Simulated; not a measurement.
# Li: further runs on a relaxed guess, part 2 of 2

This session takes a relaxed cell of Li and sets out to see whether it has a gap, which orbitals make up the states near it and how charge is shared, tighten the relaxation and test it by its phonons.

DFT PBE, scalar-relativistic, plane waves, PAW. Earlier steps stand in the parts before.

**3. Tight relaxation for the response runs, on the response runs' mesh and smearing**

File input.yaml:

```yaml
crystal:
  lattice:
    - [5.8819918039, 0.0, 0.0]
    - [0.0, 2.7125390969, 0.0]
    - [0.0, 0.0, 5.0803528592]
  atoms:
    - { symbol: Li, position: [0.5, 0.0, 0.0] }
    - { symbol: Li, position: [0.0, 0.0, 0.0] }
    - { symbol: Li, position: [0.75, 0.0, 0.4999922363] }
    - { symbol: Li, position: [0.25, 0.0, 0.5000077637] }
basis:
  ecutwfc: 420
kpoints:
  mp_grid: { grid: [8, 16, 10] }
hamiltonian:
  xc: pbe
scf:
  occupations: { method: fermi_dirac, width: 0.15 }
output:
  forces: true
  stress: true
  eigenvalues: true
relax:
  adjacent_minimum: "off"
  f_tol: 0.001
  max_steps: 60
  cell: { stress_tol: 0.01 }
```

Command:

```
$ dft run input.yaml --threads 1 --pin off --max-ram 2560MiB --backend cpu --events-out ev --progress --plain --runs-dir out
```

Log, cut to the lines that bear on the results:

```text
Warning: the atoms were moved onto the symmetric positions of the space group found under crystal.symmetry.tolerance 1.0e-5 (fractional; no operation is sought that the atoms, as they stand in a round, miss by more than twice it, and no atom is moved by as much as it), and the run uses [...]
Warning: RAYON_NUM_THREADS=1 ignored (pool sized by the plan → 1); use --threads N
[...]
Pseudopotentials: kind: paw
Pseudopotential: Li, paw, valence charge 3, recommended cutoff 420 eV (normal), Li.paw
Functional definition: PBE
[...]
Crystal: 4 atoms, lattice volume = 81.058 Å³
Basis set: ecut = 420 eV, 1595 PW (Γ), exchange–correlation on 80×40×72 points (8 copies of the dense FFT grid, shifted against one another)
Bands: 10, of which v1, the nominal top of the filled ones, is band 6 counted from 1 (5 counted from 0)
Symmetry: 32 space group operations
Space group: Cmmm (ITA 65), of the structure as read, at distance tolerance 4.3e-5 Å
k-points: 270 of 1280
[...]
--- Stress (GPa, compression-positive) ---
       -0.003600       0.000000       0.000000
        0.000000       0.000026      -0.000000
        0.000000      -0.000000       0.001190
  P = ⅓ Tr σ = -0.0008 GPa (-0.008 kbar)
--- Band table (eV; the first three rows and the last of 270) ---
  k-point 0: bands = ["-45.6681", "-45.6490", "-45.6490", "-45.6489", "-2.5396", "0.6154", "0.6154", "0.8136", "3.7429", "5.0765"]
[...]
--- Relaxed structure (3 steps of the walk, 3 accepted, 1 SCFs on fresh bases) ---
  F+E_penalty+E_count = -818.55501489 eV   max|allowed force component| = 8.730e-30 eV/Å   (the final SCF, on the basis selected at the relaxed cell)
  cell:  # Å, volume = 81.4135 Å³
    - [5.884596686453466, 8.179940712599162e-36, -1.6359881425198325e-35]
    - [3.7722611205506025e-36, 2.7173300472643964, -1.508904448220241e-35]
    - [-1.4130242466433111e-35, -2.8260484932866223e-35, 5.091398609968634]
  atoms:
    - { symbol: Li, position: [0.5, -1.5842696762987186e-71, 8.329696342443889e-38] }
    - { symbol: Li, position: [-5.09608087622523e-38, -6.28363963558109e-89, -2.7765654474812807e-38] }
    - { symbol: Li, position: [0.7499999999999999, 0.0, 0.49999999999999994] }
    - { symbol: Li, position: [0.25, 0.0, 0.49999999999999994] }
```

It took 42 s on 1 thread of Arm Neoverse V2, shared host; peak memory 0.49 GiB.

The steps of the relaxation:

```
step  energy from step 1 (eV/cell)  largest force component (eV/Å)  pressure (GPa)  volume (Å³)
   1                        0.0000                          0.0000            0.06        81.06
   2                       -0.0001                          0.0000            0.02        81.27
   3                       -0.0001                          0.0000            0.00        81.41
   4                       -0.0001                          0.0000            0.00        81.41
```

Step 1 is the start. Step 4 repeats the geometry before it on a plane-wave basis chosen anew for that cell, so its energy need not be comparable with the rows above.

|  | before | after | change |
| --- | --- | --- | --- |
| a (Å) | 5.882 | 5.885 | 0.0 % |
| b (Å) | 2.713 | 2.717 | +0.2 % |
| c (Å) | 5.080 | 5.091 | +0.2 % |
| volume (Å³/atom) | 20.26 | 20.35 | +0.4 % |
| shortest distance (Å) | 2.713 | 2.717 | +0.2 % |
| space group (0.01 Å) | Cmmm | P6/mmm | changed |

Forces and stress were held to the start's 32 operations: a distortion of lower symmetry was not tested.

**4. The same system, input altered**

File input.yaml:

```yaml
crystal:
  lattice:
    - [5.8845966865, 0.0, 0.0]
    - [0.0, 2.7173300473, 0.0]
    - [0.0, 0.0, 5.09139861]
  atoms:
    - { symbol: Li, position: [0.5, 0.0, 0.0] }
    - { symbol: Li, position: [0.0, 0.0, 0.0] }
    - { symbol: Li, position: [0.75, 0.0, 0.5] }
    - { symbol: Li, position: [0.25, 0.0, 0.5] }
basis:
  ecutwfc: 420
kpoints:
  mp_grid: { grid: [8, 16, 10] }
hamiltonian:
  xc: pbe
  hubbard: { sites: [{ species: Li, l: p, u_eff: 20.0 }] }
scf:
  occupations: { method: fermi_dirac, width: 0.15 }
  max_iter: 60
output:
  forces: true
  eigenvalues: true
  stress: true
```

Command:

```
$ dft run input.yaml --threads 1 --pin off --max-ram 2560MiB --backend cpu --events-out ev --progress --plain --runs-dir out
```

Log, cut to the lines that bear on the results:

```text
Warning: RAYON_NUM_THREADS=1 ignored (pool sized by the plan → 1); use --threads N
Li: projections on atomic orbitals take those of the free atom 1s2 2s1, of charge +0.00 (hamiltonian.pseudopotentials.projection_atoms); the dataset's partial waves leave at most 8.9e-11 of an orbital's norm unspanned inside its sphere
Li: the file doesn't list 2p, so it is added from the neutral free atom; the dataset's partial waves leave at most 2.1e-5 of an orbital's norm unspanned inside its sphere
[...]
Pseudopotentials: kind: paw
Pseudopotential: Li, paw, valence charge 3, recommended cutoff 420 eV (normal), Li.paw
Functional definition: PBE
[...]
Crystal: 4 atoms, lattice volume = 81.413 Å³
Basis set: ecut = 420 eV, 1607 PW (Γ), exchange–correlation on 80×40×72 points (8 copies of the dense FFT grid, shifted against one another)
[...]
SCF iter   6: F=-796.728194 eV  HF=-796.728194 eV  |F-HF|=1.79e-10  |Δ(HF+E_count)|=  5.71e-10  Δρ=2.90e-7  dr2=1.05e-10  ethr=1.70e-11  ⟨swp⟩=1.6  Hψ=8868  notcnv=0
[...]
SCF converged after 6 iterations
Free energy (F): -796.728194 eV
[...]
E sigma→0 (E₀):  -796.684959 eV
Entropy (-TS):   -0.086472 eV (-21.618 meV/atom)
Fermi energy:    6.409208 eV
[...]
--- Forces (eV/Å), atoms counted from 1 ---
  atom   1  Li     0.00000000     0.00000000     0.00000000
  atom   2  Li     0.00000000     0.00000000     0.00000000
  atom   3  Li     0.00000000     0.00000000    -0.00000000
  atom   4  Li    -0.00000000     0.00000000    -0.00000000
[...]
--- Stress (GPa, compression-positive) ---
       28.151772       0.000000      -0.000000
       -0.000000      24.779863      -0.000000
       -0.000000      -0.000000      28.229349
  P = ⅓ Tr σ = 27.0537 GPa (270.537 kbar)
--- Band table (eV; the first three rows and the last of 270) ---
  k-point 0: bands = ["-45.0254", "-45.0051", "-44.9009", "-44.9009", "-2.5036", "3.7490", "5.6340", "5.6340", "9.7256", "11.1583"]
[...]
Occupation matrices written to <dir>
```

Wall time 16 s (1 thread of Arm Neoverse V2, shared host); peak memory 0.71 GiB.

**5. Checking the result**

This run ends as converged, with warnings (filled band counts differ across k points). It gives a pressure of 27 GPa, far from the sound run.

The suspect setting: hamiltonian.hubbard.sites is [{species: Li, l: p, u_eff: 20.0}]. A U of this value distorts the shell's occupations and the levels near the Fermi energy.

The way back: delete hamiltonian.hubbard.sites.

| run | ending | energy change | pressure (GPa) | gap (eV) | force (eV/Å) | cycles | time |
| --- | --- | --- | --- | --- | --- | --- | --- |
| step 3 | converged | 0 | 0.0 | 0.00 | 0.00 | 16 | 42 s |
| altered | converged | +5.46 eV/atom (U changed: no physical gain or loss) | 27.1 | 0.00 | 0.00 | 6 | 16 s |

Changing the Hubbard U moves the energy by +5.46 eV/atom, and the pressure goes from 0.0 to 27.1 GPa. The U term adds an energy of its own, so the shift says nothing about which run is better.

**6. Phonon dispersion**

File input.yaml:

```yaml
crystal:
  lattice:
    - [5.8845966865, 0.0, 0.0]
    - [0.0, 2.7173300473, 0.0]
    - [0.0, 0.0, 5.09139861]
  atoms:
    - { symbol: Li, position: [0.5, 0.0, 0.0] }
    - { symbol: Li, position: [0.0, 0.0, 0.0] }
    - { symbol: Li, position: [0.75, 0.0, 0.5] }
    - { symbol: Li, position: [0.25, 0.0, 0.5] }
basis:
  ecutwfc: 420
kpoints:
  mp_grid: { grid: [8, 16, 10] }
hamiltonian:
  xc: pbe
scf:
  occupations: { method: fermi_dirac, width: 0.15 }
output:
  eigenvalues: true
phonons:
  method: dfpt
  eigenvectors: true
  qmesh: [1, 4, 1]
  temperatures: { t_max: 1000, t_step: 100 }
  qpath:
    path:
      - [[0.0, 0.0, 0.0], [0.0, 0.0, 1.0], [-0.66603634, 0.0, 1.0]]
      - [[-1.33396366, 0.0, 0.0], [0.0, 0.0, 0.0], [0.0, 0.5, 0.0], [-1.33396366, 0.5, 0.0]]
      - [[-0.66603634, 0.5, 1.0], [0.0, 0.5, 1.0], [0.0, 0.0, 1.0]]
      - [[0.0, 0.0, 0.0], [-1.0, 0.0, 0.5], [-1.0, 0.5, 0.5], [0.0, 0.5, 0.0], [0.0, 0.5, 1.0]]
    npoints: 8
```

Command:

```
$ dft run input.yaml --threads 1 --pin off --max-ram 2560MiB --backend cpu --events-out ev --progress --plain --runs-dir out
```

Log, cut to the lines that bear on the results:

```text
Warning: RAYON_NUM_THREADS=1 ignored (pool sized by the plan → 1); use --threads N
[...]
Pseudopotentials: kind: paw
Pseudopotential: Li, paw, valence charge 3, recommended cutoff 420 eV (normal), Li.paw
Functional definition: PBE
[...]
Crystal: 4 atoms, lattice volume = 81.413 Å³
Basis set: ecut = 420 eV, 1607 PW (Γ), exchange–correlation on 80×40×72 points (8 copies of the dense FFT grid, shifted against one another)
Bands: 10, of which v1, the nominal top of the filled ones, is band 6 counted from 1 (5 counted from 0)
Symmetry: 32 space group operations
k-points: 270 of 1280
[...]
SCF iter   1: F=—  HF=-818.555197 eV  |F-HF|=—  |Δ(HF+E_count)|=         —  Δρ=6.11e-4  dr2=3.83e-4  ethr=1.77e-3  ⟨swp⟩=3.9  Hψ=14153  notcnv=0
[...]
SCF iter   6: F=-818.555015 eV  HF=-818.555015 eV  |F-HF|=2.39e-12  |Δ(HF+E_count)|=   1.75e-9  Δρ=8.43e-8  dr2=2.53e-12  ethr=1.00e-12  ⟨swp⟩=3.0  Hψ=11132  notcnv=0
[...]
  q = [0.0000, 0.2500, 0.0000] (star 2, 3 solved perturbations on 480 of 1280 k-point pairs; hermiticity 7.01e-9, symmetrization 2.18e-14): -88.87 -88.79 145.84 234.03 234.03 239.52 239.52 240.32 250.28 309.62 309.62 330.21
  q = [0.0000, -0.5000, 0.0000] (star 1, 3 solved perturbations on 270 of 1280 k-point pairs; hermiticity 5.54e-10, symmetrization 2.45e-10): -125.85 -125.74 106.78 218.70 218.70 316.94 316.94 332.15 360.80 370.84 370.84 375.90
  sum rule: each row above includes the acoustic sum rule's correction from the zone centre's row sums; it moved no ω² by more than (0.97 cm⁻¹)²
  mesh force constants: q→R imaginary residual 0.00e0; ASR residual 2.410e-5 → 0.000e0 eV/Å²; symmetrization residual 1.110e-15 eV/Å²
  interpolated dispersion: 92 rows × 12 modes
  density of states and harmonic sums: on the 11×24×12 q-mesh, interpolated from the force constants of a 1×4×1 supercell (no non-analytic term)
  largest difference from the sums on the solved wave vectors: F 3.43e-1 eV, S 5.06e-4 and C_V 1.65e-4 eV/K
[...]
```

Wall time 3.2 min (1 thread of Arm Neoverse V2, shared host); peak memory 1.1 GiB.

From phbands.tsv, interpolated from the 1×4×1 mesh, the frequencies at the labelled points (cm⁻¹; i: imaginary):

```
point                                        frequencies
    Y    133i 132i 132i ≈0 ≈0 ≈0 191 249 249 297 297 321
   C0  140i 136i 104i 58i 98 141 183 227 248 282 292 314
   Σ0  140i 136i 104i 58i 98 141 183 227 248 282 292 314
    Z  126i 126i 107 219 219 317 317 332 361 371 371 376
   A0    91i 108 117 188 260 286 294 340 344 356 377 377
   E0    91i 108 117 188 260 286 294 340 344 356 377 377
    T  126i 126i 107 219 219 317 317 332 361 371 371 376
    S  132i 132i 94i 94i 135 135 227 227 249 249 297 297
    R    47i 47i 219 219 239 239 317 317 355 355 371 371
```

Phonon density of states in bins of 20 cm⁻¹:

(bin centre (cm⁻¹), share of modes (%)): (-140, 0.4), (-120, 1.9), (-100, 1.9), (-80, 1.6), (-60, 1.2), (-40, 0.9), (-20, 0.8), (0, 0.8), (20, 0.9), (40, 1.0), (60, 1.4), (80, 2.2), (100, 2.7), (120, 3.3), (140, 4.3), (160, 4.5), (180, 5.4), (200, 6.1), (220, 7.4), (240, 8.4), (260, 8.5), (280, 8.6), (300, 10.5), (320, 5.9), (340, 4.5), (360, 4.1), (380, 0.9)

With imaginary modes the harmonic sums leave part of the spectrum out, so they are not quoted.

**7. Outcome**

This closing draws on all 2 parts.

| quantity | value |
| --- | --- |
| gap | none (metal) |
| states at the Fermi level | 1.93 per eV per cell |
| highest frequency on the q mesh | 376 cm⁻¹ |
| lowest mode on the q mesh | 133i cm⁻¹ at q = (0.000, 0.000, 0.000) |

What this shows: It comes out metallic. The structure is dynamically unstable: at q = (0.00, 0.00, 0.00) a mode is imaginary, 133i cm⁻¹, so the cell with that distortion lies lower. The q mesh is coarse, so values between its points are rough. In a metal such response values depend on mesh and smearing, which were not converged here.
